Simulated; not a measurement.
# Ge3Pd: one candidate structure

Aim: relax Ge3Pd from this start, Cu3Au (L1_2) type (Pm-3m, No. 221), and see where it ends.

Method: DFT PBE, scalar-relativistic, plane waves, PAW.

### Step 1. Starting point

The structure is cubic, space group Pm-3m (No. 221). The conventional cell has a = 4.040 Å, b = 4.040 Å, c = 4.040 Å, α = 90.00°, β = 90.00°, γ = 90.00°. Ge (site symmetry 4/mmm) has 8 Ge at 2.86 Å and 4 Pd at 2.86 Å as nearest neighbours. Pd (site symmetry m-3m) has 12 Ge at 2.86 Å as nearest neighbours.

Coordinates:

```
CELL_PARAMETERS angstrom
4.04011 0.00000 0.00000
0.00000 4.04011 0.00000
0.00000 0.00000 4.04011
ATOMIC_POSITIONS crystal
Ge 0.00000 0.50000 0.50000
Ge 0.50000 0.00000 0.50000
Ge 0.50000 0.50000 0.00000
Pd 0.00000 0.00000 0.00000
```

This is candidate A: Cu3Au (L1_2) type (Pm-3m, No. 221).

### Step 2. A first look at the start (candidate A)

Input file input.yaml:

```yaml
crystal:
  lattice:
    - [4.0401051274, 0.0, 0.0]
    - [0.0, 4.0401051274, 0.0]
    - [0.0, 0.0, 4.0401051274]
  atoms:
    - { symbol: Ge, position: [0.0, 0.5, 0.5] }
    - { symbol: Ge, position: [0.5, 0.0, 0.5] }
    - { symbol: Ge, position: [0.5, 0.5, 0.0] }
    - { symbol: Pd, position: [0.0, 0.0, 0.0] }
basis:
  ecutwfc: 420
kpoints:
  mp_grid: { grid: [4, 4, 4] }
hamiltonian:
  xc: pbe
scf:
  occupations: { method: gaussian, width: 0.1 }
  lower_state_search: "off"
output:
  forces: true
  stress: true
  eigenvalues: true
```

Started as:

```
$ dft run input.yaml --threads 1 --pin off --max-ram 2560MiB --backend cpu --events-out ev --progress --plain --runs-dir out
```

The program printed (excerpt; [...] marks lines left out):

```text
[...]
SCF converged after 7 iterations
Free energy (F): -19857.292745 eV
[...]
E sigma→0 (E₀):  -19857.283239 eV
Entropy (-TS):   -0.019012 eV (-4.753 meV/atom)
Fermi energy:    14.465719 eV
[...]
--- Forces (eV/Å), atoms counted from 1 ---
  atom   1  Ge     0.00000000     0.00000000     0.00000000
  atom   2  Ge    -0.00000000    -0.00000000     0.00000000
  atom   3  Ge    -0.00000000    -0.00000000     0.00000000
  atom   4  Pd    -0.00000000     0.00000000     0.00000000
[...]
--- Stress (GPa, compression-positive) ---
        7.196026       0.000000       0.000000
        0.000000       7.196026       0.000000
        0.000000       0.000000       7.196026
  P = ⅓ Tr σ = 7.1960 GPa (71.960 kbar)
--- Band table (eV; the first three rows and the last of 10) ---
[...]
```

Wall time 0.99 s (1 thread of Intel Xeon 6975P-C (Granite Rapids), shared host); peak memory 0.34 GiB.

From the probe: pressure 7.2 GPa, largest force 0.00 eV/Å, gap on this mesh none (metal). Stress or forces are large, so a loose relaxation on a coarse mesh comes first.

### Step 3. Rough relaxation on the coarse mesh (candidate A)

Changes to input.yaml since step 2:

```diff
@@ -23 +23,6 @@
   eigenvalues: true
+relax:
+  adjacent_minimum: "off"
+  f_tol: 0.04
+  max_steps: 70
+  cell: { stress_tol: 0.4 }
```

Started as:

```
$ dft run input.yaml --threads 1 --pin off --max-ram 2560MiB --backend cpu --events-out ev --progress --plain --runs-dir out
```

The program printed:

```text
Warning: RAYON_NUM_THREADS=1 ignored (pool sized by the plan → 1); use --threads N
Engine: dft, x86_64-unknown-linux-gnu
Pseudopotentials: kind: paw
Pseudopotential: Ge, paw, valence charge 14, recommended cutoff 420 eV (normal), Ge.paw
Pseudopotential: Pd, paw, valence charge 18, recommended cutoff 420 eV (normal), Pd.paw
Functional definition: PBE
  parameter kappa = 0.804
  parameter beta = 0.06672455060314922
  exchange = pbe_x(kappa = kappa, mu = beta*pi^2/3)
  correlation = pbe_c(beta = beta)
Crystal: 4 atoms, lattice volume = 65.944 Å³
Basis set: ecut = 420 eV, 1309 PW (Γ), exchange–correlation on 60×60×60 points (8 copies of the dense FFT grid, shifted against one another)
Bands: 36, of which v1, the nominal top of the filled ones, is band 30 counted from 1 (29 counted from 0)
Symmetry: 48 space group operations
Space group: Pm-3m (ITA 221), of the structure as read, at distance tolerance 4.0e-5 Å
k-points: 10 of 64
Non-local potential: Ge, projectors of the file, l = 0: 2, l = 1: 2, l = 2: 3, l = 3: 1
Non-local potential: Pd, projectors of the file, l = 0: 2, l = 1: 2, l = 2: 2, l = 3: 1
PAW form: soft (Blöchl's): semilocal exchange-correlation on the pseudo side does not see the compensation charge
PAW one-centre angular grid: Ge, 590 points (default); XC on 64 Gauss nodes
PAW one-centre angular grid: Pd, 590 points (default); XC on 64 Gauss nodes
Initial density: superposition of atomic densities (neutral atoms: chi_scale 0, normalization atom), corrected by the library's trained network
Initial wavefunctions: pseudopotential atomic-orbital guess
Functional: x = pbe(κ = 0.804, μ = 0.2195149727645171), c = pbe(β = 0.06672455060314922)
SCF iter   1: F=—  HF=-19857.293162 eV  |F-HF|=—  |Δ(HF+E_count)|=         —  Δρ=4.21e-3  dr2=1.09e-2  ethr=1.77e-3  ⟨swp⟩=5.5  Hψ=1251  notcnv=0
preconditioner: auto → Kerker (q_TF=auto, 2.686 Å⁻¹)  [metal: Δε(μ)=0.054 eV  Ē_g=19.673 eV  σ=0.100 eV  W_gap=0.28  n_scr=18 (ndim 8)  ℏωp=33.0 eV  f_vac=0.000  D(μ)=3.62/eV (n_scr^D=32)]
SCF iter   2: F=—  HF=-19857.292921 eV  |F-HF|=—  |Δ(HF+E_count)|=   2.41e-4  Δρ=2.00e-3  dr2=2.24e-3  ethr=1.82e-5  ⟨swp⟩=2.0  Hψ=520  notcnv=0
SCF iter   3: F=—  HF=-19857.292799 eV  |F-HF|=—  |Δ(HF+E_count)|=   1.21e-4  Δρ=5.24e-4  dr2=1.88e-4  ethr=3.74e-6  ⟨swp⟩=2.0  Hψ=389  notcnv=0
SCF iter   4: F=—  HF=-19857.292800 eV  |F-HF|=—  |Δ(HF+E_count)|=   1.77e-7  Δρ=2.05e-4  dr2=2.90e-5  ethr=3.13e-7  ⟨swp⟩=2.0  Hψ=558  notcnv=0
SCF iter   5: F=—  HF=-19857.292745 eV  |F-HF|=—  |Δ(HF+E_count)|=   5.50e-5  Δρ=8.62e-5  dr2=5.37e-6  ethr=4.83e-8  ⟨swp⟩=2.0  Hψ=581  notcnv=0
SCF iter   6: F=—  HF=-19857.292745 eV  |F-HF|=—  |Δ(HF+E_count)|=   3.15e-7  Δρ=1.49e-5  dr2=1.57e-7  ethr=8.94e-9  ⟨swp⟩=2.0  Hψ=449  notcnv=0
SCF iter   7: F=-19857.292745 eV  HF=-19857.292745 eV  |F-HF|=7.88e-9  |Δ(HF+E_count)|=   1.19e-8  Δρ=3.84e-6  dr2=1.16e-8  ethr=1.67e-10  ⟨swp⟩=6.7  Hψ=1271  notcnv=0
SCF 1 converged in 7 iterations: F = -19857.292745 eV  dr2 = 1.16e-8
relax step   1: F+E_penalty+E_count = -19857.29274500 eV  Δ(F+E_penalty+E_count) = +0.000e0 eV  max|allowed force component| = 2.840e-29 eV/Å  Δτ_max = 0.0000 Å  P = +7.196 GPa  Ω = 65.944 Å³  (7 SCF iters, dr2 threshold 1.00e-7 eV, accepted)
Crystal: 4 atoms, lattice volume = 73.938 Å³
Basis set: ecut = 420 eV, 1419 PW (Γ), exchange–correlation on 60×60×60 points (8 copies of the dense FFT grid, shifted against one another)
Initial density: handed on by an earlier stage of this run
Initial wavefunctions: those handed on with the density
iter 1 solved again at ethr=8.40e-4 eV; its pass at ethr=3.10e-3 eV (dr2=5.04e-1 eV) is discarded
SCF iter   1: F=—  HF=-19857.451986 eV  |F-HF|=—  |Δ(HF+E_count)|=         —  Δρ=1.78e-2  dr2=5.10e-1  ethr=8.40e-4  ⟨swp⟩=1.0  Hψ=1705  notcnv=0
preconditioner: auto → Kerker (q_TF=auto, 2.635 Å⁻¹)  [metal: Δε(μ)=0.096 eV  Ē_g=19.184 eV  σ=0.100 eV  W_gap=0.44  n_scr=26 (ndim 8)  ℏωp=31.1 eV  f_vac=0.000  D(μ)=3.30/eV (n_scr^D=26)]
SCF iter   2: F=—  HF=-19857.370397 eV  |F-HF|=—  |Δ(HF+E_count)|=   8.16e-2  Δρ=7.03e-3  dr2=3.12e-2  ethr=8.40e-4  ⟨swp⟩=2.0  Hψ=470  notcnv=0
SCF iter   3: F=—  HF=-19857.364600 eV  |F-HF|=—  |Δ(HF+E_count)|=   5.80e-3  Δρ=3.48e-3  dr2=1.56e-2  ethr=5.20e-5  ⟨swp⟩=2.0  Hψ=465  notcnv=0
SCF iter   4: F=—  HF=-19857.360404 eV  |F-HF|=—  |Δ(HF+E_count)|=   4.20e-3  Δρ=6.99e-4  dr2=3.75e-4  ethr=2.61e-5  ⟨swp⟩=2.0  Hψ=640  notcnv=0
SCF iter   5: F=—  HF=-19857.360444 eV  |F-HF|=—  |Δ(HF+E_count)|=   3.96e-5  Δρ=2.92e-4  dr2=8.52e-5  ethr=6.26e-7  ⟨swp⟩=2.0  Hψ=574  notcnv=0
SCF iter   6: F=—  HF=-19857.360405 eV  |F-HF|=—  |Δ(HF+E_count)|=   3.89e-5  Δρ=1.11e-4  dr2=1.85e-5  ethr=1.42e-7  ⟨swp⟩=2.0  Hψ=600  notcnv=0
SCF iter   7: F=—  HF=-19857.360403 eV  |F-HF|=—  |Δ(HF+E_count)|=   1.57e-6  Δρ=5.50e-5  dr2=5.09e-6  ethr=3.08e-8  ⟨swp⟩=2.0  Hψ=463  notcnv=0
SCF iter   8: F=-19857.360402 eV  HF=-19857.360402 eV  |F-HF|=1.34e-7  |Δ(HF+E_count)|=   7.78e-7  Δρ=1.25e-5  dr2=2.12e-7  ethr=6.67e-10  ⟨swp⟩=5.8  Hψ=1366  notcnv=0
SCF 2 converged in 8 iterations: F = -19857.360402 eV  dr2 = 2.12e-7
relax step   2: F+E_penalty+E_count = -19857.36040228 eV  Δ(F+E_penalty+E_count) = -6.766e-2 eV  max|allowed force component| = 7.430e-30 eV/Å  Δτ_max = 0.0000 Å  P = -3.600 GPa  Ω = 73.938 Å³  energy of the carried Pulay correction = -2.064e-3 eV  (8 SCF iters, dr2 threshold 4.00e-7 eV, accepted)
Crystal: 4 atoms, lattice volume = 71.066 Å³
Basis set: ecut = 420 eV, 1357 PW (Γ), exchange–correlation on 60×60×60 points (8 copies of the dense FFT grid, shifted against one another)
iter 1 solved again at ethr=1.22e-4 eV; its pass at ethr=3.10e-3 eV (dr2=7.30e-2 eV) is discarded
SCF iter   1: F=—  HF=-19857.408230 eV  |F-HF|=—  |Δ(HF+E_count)|=         —  Δρ=6.99e-3  dr2=7.35e-2  ethr=1.22e-4  ⟨swp⟩=1.0  Hψ=1633  notcnv=0
preconditioner: auto → Kerker (q_TF=auto, 2.652 Å⁻¹)  [metal: Δε(μ)=0.033 eV  Ē_g=19.342 eV  σ=0.100 eV  W_gap=0.18  n_scr=26 (ndim 8)  ℏωp=31.8 eV  f_vac=0.000  D(μ)=3.87/eV (n_scr^D=32)]
SCF iter   2: F=—  HF=-19857.400561 eV  |F-HF|=—  |Δ(HF+E_count)|=   7.67e-3  Δρ=3.27e-3  dr2=1.99e-2  ethr=1.22e-4  ⟨swp⟩=1.0  Hψ=360  notcnv=0
SCF iter   3: F=—  HF=-19857.397379 eV  |F-HF|=—  |Δ(HF+E_count)|=   3.18e-3  Δρ=8.49e-4  dr2=1.58e-3  ethr=3.31e-5  ⟨swp⟩=1.2  Hψ=370  notcnv=0
SCF iter   4: F=—  HF=-19857.397096 eV  |F-HF|=—  |Δ(HF+E_count)|=   2.83e-4  Δρ=2.20e-4  dr2=3.53e-5  ethr=2.64e-6  ⟨swp⟩=2.3  Hψ=504  notcnv=0
SCF iter   5: F=—  HF=-19857.397131 eV  |F-HF|=—  |Δ(HF+E_count)|=   3.55e-5  Δρ=1.12e-4  dr2=9.48e-6  ethr=5.88e-8  ⟨swp⟩=2.0  Hψ=582  notcnv=0
SCF iter   6: F=—  HF=-19857.397129 eV  |F-HF|=—  |Δ(HF+E_count)|=   2.51e-6  Δρ=3.14e-5  dr2=1.09e-6  ethr=1.58e-8  ⟨swp⟩=2.0  Hψ=610  notcnv=0
SCF iter   7: F=-19857.397128 eV  HF=-19857.397128 eV  |F-HF|=1.52e-8  |Δ(HF+E_count)|=   1.25e-7  Δρ=6.36e-6  dr2=4.57e-8  ethr=6.67e-10  ⟨swp⟩=5.1  Hψ=1350  notcnv=0
SCF 3 converged in 7 iterations: F = -19857.397128 eV  dr2 = 4.57e-8
relax step   3: F+E_penalty+E_count = -19857.39712847 eV  Δ(F+E_penalty+E_count) = -3.673e-2 eV  max|allowed force component| = 7.009e-30 eV/Å  Δτ_max = 0.0000 Å  P = -0.282 GPa  Ω = 71.066 Å³  energy of the carried Pulay correction = -1.350e-3 eV  (7 SCF iters, dr2 threshold 4.00e-7 eV, accepted)
Initial wavefunctions: pseudopotential atomic-orbital guess (no wavefunctions were taken with the density)
iter 1 solved again at ethr=6.04e-8 eV; its pass at ethr=3.10e-3 eV (dr2=3.62e-5 eV) is discarded
SCF iter   1: F=—  HF=-19857.392772 eV  |F-HF|=—  |Δ(HF+E_count)|=         —  Δρ=1.42e-3  dr2=3.15e-5  ethr=6.04e-8  ⟨swp⟩=3.0  Hψ=2104  notcnv=0
preconditioner: auto → Kerker (q_TF=auto, 2.652 Å⁻¹)  [metal: Δε(μ)=0.092 eV  Ē_g=19.339 eV  σ=0.100 eV  W_gap=0.47  n_scr=26 (ndim 8)  ℏωp=31.8 eV  f_vac=0.000  D(μ)=3.55/eV (n_scr^D=26)]
SCF iter   2: F=—  HF=-19857.397041 eV  |F-HF|=—  |Δ(HF+E_count)|=   4.27e-3  Δρ=7.22e-4  dr2=8.15e-6  ethr=5.25e-8  ⟨swp⟩=2.0  Hψ=419  notcnv=0
SCF iter   3: F=—  HF=-19857.398506 eV  |F-HF|=—  |Δ(HF+E_count)|=   1.47e-3  Δρ=2.40e-5  dr2=7.33e-8  ethr=1.36e-8  ⟨swp⟩=1.8  Hψ=390  notcnv=0
SCF iter   4: F=—  HF=-19857.398504 eV  |F-HF|=—  |Δ(HF+E_count)|=   1.83e-6  Δρ=4.35e-6  dr2=7.74e-9  ethr=1.22e-10  ⟨swp⟩=2.0  Hψ=654  notcnv=0
iter 5 did not close the SCF: its close was put off for the readings that it lacked (scf_convergence_deferred on its scf_iter line)
SCF iter   5: F=-19857.398504 eV  HF=-19857.398504 eV  |F-HF|=2.55e-11  |Δ(HF+E_count)|=   1.23e-9  Δρ=1.57e-6  dr2=1.65e-9  ethr=1.29e-11  ⟨swp⟩=2.0  Hψ=605  notcnv=0
SCF iter   6: F=-19857.398504 eV  HF=-19857.398504 eV  |F-HF|=8.00e-11  |Δ(HF+E_count)|=  4.04e-10  Δρ=5.57e-7  dr2=3.40e-10  ethr=2.74e-12  ⟨swp⟩=1.4  Hψ=1034  notcnv=0
SCF 4 converged in 6 iterations: F = -19857.398504 eV  dr2 = 3.40e-10
relax step   4: F+E_penalty+E_count = -19857.39850408 eV  Δ(F+E_penalty+E_count) = -1.376e-3 eV  max|allowed force component| = 6.114e-30 eV/Å  Δτ_max = 0.0000 Å  P = -0.272 GPa  Ω = 71.066 Å³  stress off target by 2.72e-1 GPa  SCF on the basis re-selected at this cell (its energy is not comparable with the rows above)  (6 SCF iters)
basis re-selected at this cell: Δ(F+E_penalty+E_count) = -1.376e-3 eV, ΔP = +0.010 GPa vs the last step (what re-selecting the basis moved, of the pressure what is left beyond the Pulay correction that the steps carried, after the strain that the cell walked since its last selection, with what the two solves' SCF thresholds leave and, on support functions, any second-order correction that the steps lacked; it is no measure of the basis error at this ecutwfc). This SCF's stress stands 2.72e-1 GPa from its target on what of the cell is left free (relax.cell.stress_tol is 4.00e-1 GPa) and its largest allowed force component is 6.11e-30 eV/Å (relax.f_tol is 4.00e-2 eV/Å): within both
SCF converged after 6 iterations
Free energy (F): -19857.398504 eV
Harris-Foulkes:  -19857.398504 eV  (|F-HF|=8.00e-11)
Internal energy: -19857.380705 eV  (E = F + TS)
E sigma→0 (E₀):  -19857.389605 eV
Entropy (-TS):   -0.017799 eV (-4.450 meV/atom)
Fermi energy:    13.121823 eV
--- Per-component energies (eV) ---
  E_band       = -519.313663
  E_kinetic    = 845.582594
  E_local      = -8329.885922  (includes V_loc(G=0)·N_el)
  E_nonlocal   = 1464.097184
  E_hartree    = 3578.308246
  E_xc         = -395.420263
  E_vxc        = -405.094927  (∫ρ·V_xc dr)
  E_paw        = -9800.529724  (= ΣΔE_a)
  E_vpaw       = -1250.630585  (= ΣTr[D̂ρ^β])
  E_aug_tail   = 0.001248  (compensation charges beyond the density's cutoff)
  E_ewald      = -7219.534068
  E_smearing   = -0.017799  (= −TS)
  E_closure    = 0.000000  (closes the sum)
  Σ components = -19857.398504   (vs F -19857.398504, Δ=0.00e0)
--- Forces (eV/Å), atoms counted from 1 ---
  atom   1  Ge     0.00000000     0.00000000     0.00000000
  atom   2  Ge     0.00000000    -0.00000000    -0.00000000
  atom   3  Ge    -0.00000000     0.00000000     0.00000000
  atom   4  Pd    -0.00000000    -0.00000000    -0.00000000
  max |Σ_I F_I| component: 1.28e-29 eV/Å
--- Stress (GPa, compression-positive) ---
       -0.271997      -0.000000      -0.000000
        0.000000      -0.271997      -0.000000
       -0.000000      -0.000000      -0.271997
  P = ⅓ Tr σ = -0.2720 GPa (-2.720 kbar)
--- Band table (eV; the first three rows and the last of 10) ---
  k-point 0: bands = ["-71.2094", "-36.9655", "-36.9655", "-36.9655", "-11.6984", "-11.6984", "-11.6984", "-11.6838", "-11.6448", "-11.6448", "-11.5999", "-11.5999", "-11.5999", "-11.5723", "-11.5723", "-11.5461", "-11.5270", "-11.5270", "-11.5270", "0.4157", "7.1085", "7.1085", "9.6049", "9.6049", "9.6049", "10.3896", "10.3896", "10.3896", "11.4750", "11.4750", "13.9454", "16.0582", "16.0582", "16.0582", "18.7070", "18.7070"]
  k-point 1: bands = ["-71.2094", "-36.9662", "-36.9655", "-36.9655", "-11.6950", "-11.6752", "-11.6752", "-11.6687", "-11.6426", "-11.6316", "-11.6031", "-11.6000", "-11.6000", "-11.5847", "-11.5720", "-11.5574", "-11.5519", "-11.5519", "-11.5269", "0.9339", "5.1641", "7.5241", "9.2633", "9.2633", "10.1666", "10.4086", "10.5629", "11.1749", "11.1749", "12.2621", "15.1929", "15.1929", "15.8630", "16.1316", "16.3903", "18.1182"]
  k-point 2: bands = ["-71.2094", "-36.9669", "-36.9655", "-36.9655", "-11.6914", "-11.6484", "-11.6370", "-11.6269", "-11.6269", "-11.6115", "-11.6115", "-11.6112", "-11.6067", "-11.6056", "-11.5906", "-11.5906", "-11.5768", "-11.5709", "-11.5269", "2.0371", "3.1955", "8.3884", "9.0554", "9.0554", "9.2625", "10.4279", "10.6453", "12.7745", "12.7745", "13.0468", "13.0468", "13.4216", "13.9333", "15.7539", "18.9473", "18.9473"]
  k-point 9: bands = ["-71.2093", "-36.9666", "-36.9666", "-36.9666", "-11.6571", "-11.6571", "-11.6571", "-11.6531", "-11.6517", "-11.6517", "-11.6517", "-11.5858", "-11.5858", "-11.5847", "-11.5847", "-11.5847", "-11.5413", "-11.5413", "-11.5413", "4.8720", "4.8720", "4.8720", "7.2910", "8.7181", "8.7181", "8.7181", "10.7399", "10.7399", "11.4624", "11.4624", "11.4624", "12.7645", "20.5453", "20.5453", "20.6188", "20.6188"]
--- Relaxed structure (3 steps of the walk, 3 accepted, 1 SCFs on fresh bases) ---
  F+E_penalty+E_count = -19857.39850408 eV   max|allowed force component| = 6.114e-30 eV/Å   (the final SCF, on the basis selected at the relaxed cell)
  cell:  # Å, volume = 71.0656 Å³
    - [4.142093154709229, 2.8888949165808534e-34, 1.5407439555097885e-33]
    - [1.6049416203226958e-34, 4.142093154709229, 0.0]
    - [1.5407439555097885e-33, 0.0, 4.142093154709229]
  atoms:
    - { symbol: Ge, position: [3.413888157530052e-36, 0.5, 0.5] }
    - { symbol: Ge, position: [0.5, 9.931311003797314e-37, 0.5] }
    - { symbol: Ge, position: [0.5, 0.5, 4.965655501858138e-37] }
    - { symbol: Pd, position: [3.4138881575110377e-36, -7.448483252816379e-36, -4.965655501886769e-37] }
```

Run time: 4.5 s. Hardware: 1 thread of Intel Xeon 6975P-C (Granite Rapids), shared host; peak memory 0.36 GiB.

The steps of the relaxation:

```csv
step,energy from step 1 (eV/cell),largest force component (eV/Å),pressure (GPa),volume (Å³)
1,0.0000,0.0000,7.20,65.94
2,-0.0677,0.0000,-3.60,73.94
3,-0.1044,0.0000,-0.28,71.07
4,-0.1058,0.0000,-0.27,71.07
```

Step 1 is the start. Step 4 repeats the geometry before it on a plane-wave basis chosen anew for that cell, so its energy need not be comparable with the rows above.

|  | before | after | change |
| --- | --- | --- | --- |
| a (Å) | 4.040 | 4.142 | +2.5 % |
| b (Å) | 4.040 | 4.142 | +2.5 % |
| c (Å) | 4.040 | 4.142 | +2.5 % |
| volume (Å³/atom) | 16.49 | 17.77 | +7.8 % |
| shortest distance (Å) | 2.857 | 2.929 | +2.5 % |
| space group (0.01 Å) | Pm-3m | Pm-3m | same |

Forces and stress were held to the start's 48 operations: a distortion of lower symmetry was not tested.

### Step 4. Relaxing cell and atoms (candidate A)

Input file input.yaml:

```yaml
crystal:
  lattice:
    - [4.1420931547, 0.0, 0.0]
    - [0.0, 4.1420931547, 0.0]
    - [0.0, 0.0, 4.1420931547]
  atoms:
    - { symbol: Ge, position: [0.0, 0.5, 0.5] }
    - { symbol: Ge, position: [0.5, 0.0, 0.5] }
    - { symbol: Ge, position: [0.5, 0.5, 0.0] }
    - { symbol: Pd, position: [0.0, 0.0, 0.0] }
basis:
  ecutwfc: 420
kpoints:
  mp_grid: { grid: [12, 12, 12] }
hamiltonian:
  xc: pbe
scf:
  occupations: { method: gaussian, width: 0.1 }
output:
  forces: true
  stress: true
  eigenvalues: true
relax:
  adjacent_minimum: "off"
  f_tol: 0.01
  max_steps: 80
  cell: { stress_tol: 0.05 }
```

Started as:

```
$ dft run input.yaml --threads 1 --pin off --max-ram 2560MiB --backend cpu --events-out ev --progress --plain --runs-dir out
```

The program printed (excerpt; [...] marks lines left out):

```text
Warning: RAYON_NUM_THREADS=1 ignored (pool sized by the plan → 1); use --threads N
[...]
[... 4 set-up lines as earlier in the session ...]
[...]
Crystal: 4 atoms, lattice volume = 71.066 Å³
[...]
  cell:  # Å, volume = 71.2602 Å³
    - [4.145870828910375, 5.135813185032629e-34, 1.2839532962581572e-34]
    - [5.7777898331617076e-34, 4.145870828910375, 6.419766481290786e-35]
    - [6.419766481290786e-35, 6.419766481290786e-35, 4.145870828910375]
  atoms:
    - { symbol: Ge, position: [-4.237965761844208e-37, 0.5, 0.5] }
    - { symbol: Ge, position: [0.5, -4.5406776012797486e-38, 0.5] }
    - { symbol: Ge, position: [0.5, 0.5, -2.270338801021251e-37] }
    - { symbol: Pd, position: [-4.2379657624079775e-37, -2.488845925505569e-47, 2.5730506411316086e-37] }
```

Wall time 25 s (1 thread of Intel Xeon 6975P-C (Granite Rapids), shared host); peak memory 0.49 GiB.

Step by step:

| step | E - E(step 1) (eV/cell) | largest force component (eV/Å) | pressure (GPa) | volume (Å³) |
| --- | --- | --- | --- | --- |
| 1 | 0.0000 | 0.0000 | 0.23 | 71.07 |
| 2 | 0.0001 | 0.0000 | -0.20 | 71.43 |
| 3 | -0.0001 | 0.0000 | 0.00 | 71.26 |
| 4 | -0.0001 | 0.0000 | 0.00 | 71.26 |

Step 1 is the start. Step 4 repeats the geometry before it on a plane-wave basis chosen anew for that cell, so its energy need not be comparable with the rows above.

|  | before | after | change |
| --- | --- | --- | --- |
| a (Å) | 4.142 | 4.146 | +0.1 % |
| b (Å) | 4.142 | 4.146 | +0.1 % |
| c (Å) | 4.142 | 4.146 | +0.1 % |
| volume (Å³/atom) | 17.77 | 17.82 | +0.3 % |
| shortest distance (Å) | 2.929 | 2.932 | +0.1 % |
| space group (0.01 Å) | Pm-3m | Pm-3m | same |

Forces and stress were held to the start's 48 operations: a distortion of lower symmetry was not tested.

### Step 5. Variant: ecutwfc 33.1 Ry, lower_state_search light

Input file input.yaml:

```yaml
crystal:
  lattice:
    - [4.1458708289, 0.0, 0.0]
    - [0.0, 4.1458708289, 0.0]
    - [0.0, 0.0, 4.1458708289]
  atoms:
    - { symbol: Ge, position: [0.0, 0.5, 0.5] }
    - { symbol: Ge, position: [0.5, 0.0, 0.5] }
    - { symbol: Ge, position: [0.5, 0.5, 0.0] }
    - { symbol: Pd, position: [0.0, 0.0, 0.0] }
basis:
  ecutwfc: "33.1 Ry"
kpoints:
  mp_grid: { grid: [12, 12, 12] }
hamiltonian:
  xc: pbe
scf:
  occupations: { method: gaussian, width: 0.1 }
  lower_state_search: light
output:
  forces: true
  eigenvalues: true
  stress: true
```

Started as:

```
$ dft run input.yaml --threads 1 --pin off --max-ram 2560MiB --backend cpu --events-out ev --progress --plain --runs-dir out
```

The program printed (excerpt; [...] marks lines left out):

```text
Warning: RAYON_NUM_THREADS=1 ignored (pool sized by the plan → 1); use --threads N
[...]
[... 4 set-up lines as earlier in the session ...]
[...]
Crystal: 4 atoms, lattice volume = 71.260 Å³
[...]
--- Forces (eV/Å), atoms counted from 1 ---
  atom   1  Ge     0.00000000     0.00000000    -0.00000000
  atom   2  Ge    -0.00000000    -0.00000000    -0.00000000
  atom   3  Ge     0.00000000     0.00000000     0.00000000
  atom   4  Pd    -0.00000000     0.00000000     0.00000000
[...]
--- Stress (GPa, compression-positive) ---
       -0.002530       0.000000       0.000000
        0.000000      -0.002530      -0.000000
        0.000000      -0.000000      -0.002530
  P = ⅓ Tr σ = -0.0025 GPa (-0.025 kbar)
--- Band table (eV; the first three rows and the last of 84) ---
[...]
```

It took 8.1 s on 1 thread of Intel Xeon 6975P-C (Granite Rapids), shared host; peak memory 0.48 GiB.

| run | ending | energy change | pressure (GPa) | gap (eV) | force (eV/Å) | cycles | time |
| --- | --- | --- | --- | --- | --- | --- | --- |
| step 4 | converged | 0 | 0.0 | 0.00 | 0.00 | - | 25 s |
| variant | converged | -0.5 meV/atom | 0.0 | 0.00 | 0.00 | 7 | 8.1 s |


[end of part 1 of 3]
